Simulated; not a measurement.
# Na2TlHg: one candidate structure, part 2 of 2

Aim: relax Na2TlHg from this start, ZnCu2Ni type (P4/mmm, No. 123), and see where it ends.

DFT PBE, scalar-relativistic, plane waves, PAW.

## (4) A run with other settings

File input.yaml:

```yaml
crystal:
  lattice:
    - [4.9269436697, 0.0, 0.0]
    - [0.0, 4.9269436697, 0.0]
    - [0.0, 0.0, 4.5343266399]
  atoms:
    - { symbol: Na, position: [0.0, 0.5, 0.5] }
    - { symbol: Na, position: [0.5, 0.0, 0.5] }
    - { symbol: Tl, position: [0.0, 0.0, 0.0] }
    - { symbol: Hg, position: [0.5, 0.5, 0.0] }
basis:
  ecutwfc: 420
kpoints:
  mp_grid: { grid: [10, 10, 10] }
hamiltonian:
  xc: pbe
  hubbard: { sites: [{ species: Tl, l: p, u_eff: 20.0 }] }
scf:
  occupations: { method: gaussian, width: 0.1 }
  max_iter: 80
output:
  forces: true
  eigenvalues: true
  stress: true
```

On the command line:

```bash
> dft run input.yaml --threads 1 --pin off --max-ram 2560MiB --backend cpu --events-out ev --progress --plain --runs-dir out
```

Log, cut to the lines that bear on the results:

```text
Warning: RAYON_NUM_THREADS=1 ignored (pool sized by the plan → 1); use --threads N
Na: projections on atomic orbitals take those of the free atom [He] 2s2 2p6 3s1, of charge +0.00 (hamiltonian.pseudopotentials.projection_atoms); the dataset's partial waves leave at most 1.8e-8 of an orbital's norm unspanned inside its sphere
Tl: projections on atomic orbitals take those of the free atom [Xe 4f14] 5d10 6s2 6p1, of charge +0.00 (hamiltonian.pseudopotentials.projection_atoms); the dataset's partial waves leave at most 3.0e-5 of an orbital's norm unspanned inside its sphere
Hg: projections on atomic orbitals take those of the free atom [Kr 4d10 4f14] 5s2 5p6 5d10 6s2, of charge +0.00 (hamiltonian.pseudopotentials.projection_atoms); the dataset's partial waves leave at most 1.0e-4 of an orbital's norm unspanned inside its sphere
[...]
Pseudopotentials: kind: paw
[...]
SCF iter   1: F=—  HF=-28223.330576 eV  |F-HF|=—  |Δ(HF+E_count)|=         —  Δρ=6.60e-2  dr2=8.68e0  ethr=3.10e-3  ⟨swp⟩=6.2  Hψ=14861  notcnv=0
[...]
SCF iter  10: F=-28220.560455 eV  HF=-28220.560455 eV  |F-HF|=9.36e-9  |Δ(HF+E_count)|=   8.05e-8  Δρ=6.86e-6  dr2=9.32e-8  ethr=1.96e-10  ⟨swp⟩=11.4  Hψ=18535  notcnv=0
[...]
SCF converged after 10 iterations
Free energy (F): -28220.560455 eV
[...]
E sigma→0 (E₀):  -28220.554902 eV
Entropy (-TS):   -0.011106 eV (-2.777 meV/atom)
Fermi energy:    10.117373 eV
[...]
--- Forces (eV/Å), atoms counted from 1 ---
  atom   1  Na     0.00000000     0.00000000     0.00000000
  atom   2  Na     0.00000000     0.00000000     0.00000000
  atom   3  Tl     0.00000000     0.00000000     0.00000000
  atom   4  Hg     0.00000000    -0.00000000     0.00000000
[...]
--- Stress (GPa, compression-positive) ---
       17.651230       0.000000       0.000000
        0.000000      17.651230       0.000000
        0.000000       0.000000      13.846030
  P = ⅓ Tr σ = 16.3828 GPa (163.828 kbar)
--- Band table (eV; the first three rows and the last of 126) ---
[...]
Occupation matrices written to <dir>
```

Wall time 29 s (1 thread of Arm Neoverse V2, shared host); peak memory 0.82 GiB.

## (5) Checking the result

This run ends as converged, with warnings (filled band counts differ across k points). It gives a pressure of 16 GPa, far from the sound run.

Look at the input: hamiltonian.hubbard.sites is [{species: Tl, l: p, u_eff: 20.0}]. The U is far outside the few eV that correlated shells need; it reshapes the shell's occupations.

The way back: delete hamiltonian.hubbard.sites.

```csv
run,ending,energy change,pressure (GPa),gap (eV),force (eV/Å),cycles,time
step 3,converged,0,0.0,0.00,0.00,-,2.7 min
altered,converged,+2.64 eV/atom (U changed: no physical gain or loss),16.4,0.00,0.00,10,29 s
```

Changing the Hubbard U moves the energy by +2.64 eV/atom, and the pressure goes from 0.0 to 16.4 GPa. The U term adds an energy of its own, so the shift says nothing about which run is better.

## (6) Relaxation repeated from the new cell

File input.yaml:

```yaml
crystal:
  lattice:
    - [4.9269436697, 0.0, 0.0]
    - [0.0, 4.9269436697, 0.0]
    - [0.0, 0.0, 4.5343266399]
  atoms:
    - { symbol: Na, position: [0.0, 0.5, 0.5] }
    - { symbol: Na, position: [0.5, 0.0, 0.5] }
    - { symbol: Tl, position: [0.0, 0.0, 0.0] }
    - { symbol: Hg, position: [0.5, 0.5, 0.0] }
basis:
  ecutwfc: 420
kpoints:
  mp_grid: { grid: [10, 10, 10] }
hamiltonian:
  xc: pbe
scf:
  occupations: { method: gaussian, width: 0.1 }
output:
  forces: true
  stress: true
  eigenvalues: true
relax:
  adjacent_minimum: "off"
  f_tol: 0.01
  max_steps: 80
  cell: { stress_tol: 0.05 }
```

On the command line:

```bash
> dft run input.yaml --threads 1 --pin off --max-ram 2560MiB --backend cpu --events-out ev --progress --plain --runs-dir out
```

Log, cut to the lines that bear on the results:

```text
Warning: RAYON_NUM_THREADS=1 ignored (pool sized by the plan → 1); use --threads N
[...]
[... 5 set-up lines as earlier in the session ...]
[...]
Crystal: 4 atoms, lattice volume = 110.070 Å³
Basis set: ecut = 420 eV, 2131 PW (Γ), exchange–correlation on 72×72×64 points (8 copies of the dense FFT grid, shifted against one another)
Bands: 31, of which v1, the nominal top of the filled ones, is band 26 counted from 1 (25 counted from 0)
[... 1 set-up line as earlier in the session ...]
Space group: P4/mmm (ITA 123), of the structure as read, at distance tolerance 4.8e-5 Å
k-points: 126 of 1000
[...]
  atom   1  Na     0.00000000     0.00000000     0.00000000
  atom   2  Na     0.00000000    -0.00000000     0.00000000
  atom   3  Tl     0.00000000     0.00000000     0.00000000
  atom   4  Hg     0.00000000    -0.00000000     0.00000000
[...]
--- Stress (GPa, compression-positive) ---
        0.010635       0.000000       0.000000
        0.000000       0.010635       0.000000
        0.000000       0.000000      -0.011637
  P = ⅓ Tr σ = 0.0032 GPa (0.032 kbar)
--- Band table (eV; the first three rows and the last of 126) ---
[...]
--- Relaxed structure (1 steps of the walk, 1 accepted, 1 SCFs on fresh bases) ---
  F+E_penalty+E_count = -28231.10246298 eV   max|allowed force component| = 3.594e-29 eV/Å   (the final SCF, on the basis selected at the relaxed cell)
  cell:  # Å, volume = 110.0698 Å³
    - [4.9269436697, 0.0, 0.0]
    - [0.0, 4.9269436697, 0.0]
    - [0.0, 0.0, 4.5343266399]
  atoms:
    - { symbol: Na, position: [0.0, 0.5, 0.5] }
    - { symbol: Na, position: [0.5, 0.0, 0.5] }
    - { symbol: Tl, position: [0.0, 0.0, 0.0] }
    - { symbol: Hg, position: [0.5, 0.5, 0.0] }
```

Wall time 40 s (1 thread of Arm Neoverse V2, shared host); peak memory 0.59 GiB.

Relaxation path:

| step | E - E(step 1) (eV/cell) | largest force component (eV/Å) | pressure (GPa) | volume (Å³) |
| --- | --- | --- | --- | --- |
| 1 | 0.0000 | 0.0000 | 0.00 | 110.07 |
| 2 | 0.0000 | 0.0000 | 0.00 | 110.07 |

Step 1 is the start. Step 2 repeats the geometry before it on a plane-wave basis chosen anew for that cell, so its energy need not be comparable with the rows above.

|  | before | after | change |
| --- | --- | --- | --- |
| a (Å) | 4.927 | 4.927 | 0.0 % |
| b (Å) | 4.927 | 4.927 | 0.0 % |
| c (Å) | 4.534 | 4.534 | 0.0 % |
| volume (Å³/atom) | 27.52 | 27.52 | 0.0 % |
| shortest distance (Å) | 3.348 | 3.348 | 0.0 % |
| space group (0.01 Å) | P4/mmm | P4/mmm | same |

The run keeps the 16 symmetry operations of the start, so it could not have lowered the symmetry.

## (7) Results

The summary covers parts 1 to 2. Changes of volume or cell count from the first structure of part 1.

Formation energies count from the elements, computed with the same settings in runs not shown here.

```
                          quantity                                                                      value
                              cell  a = 4.927 Å, b = 4.927 Å, c = 4.534 Å, α = 90.00°, β = 90.00°, γ = 90.00°
                       space group                                                           P4/mmm (No. 123)
                            volume                                                              27.52 Å³/atom
                   gap on the mesh                                                               none (metal)
formation energy from the elements                                                             -0.168 eV/atom
```

**Reading.** The space group stayed P4/mmm, and from the first guess the volume went from 24.47 to 27.52 Å³/atom. With -0.17 eV/atom it lies under the elements, which doesn't yet make it stable against other compounds of them. Spin-orbit coupling is left out for Hg, Tl.
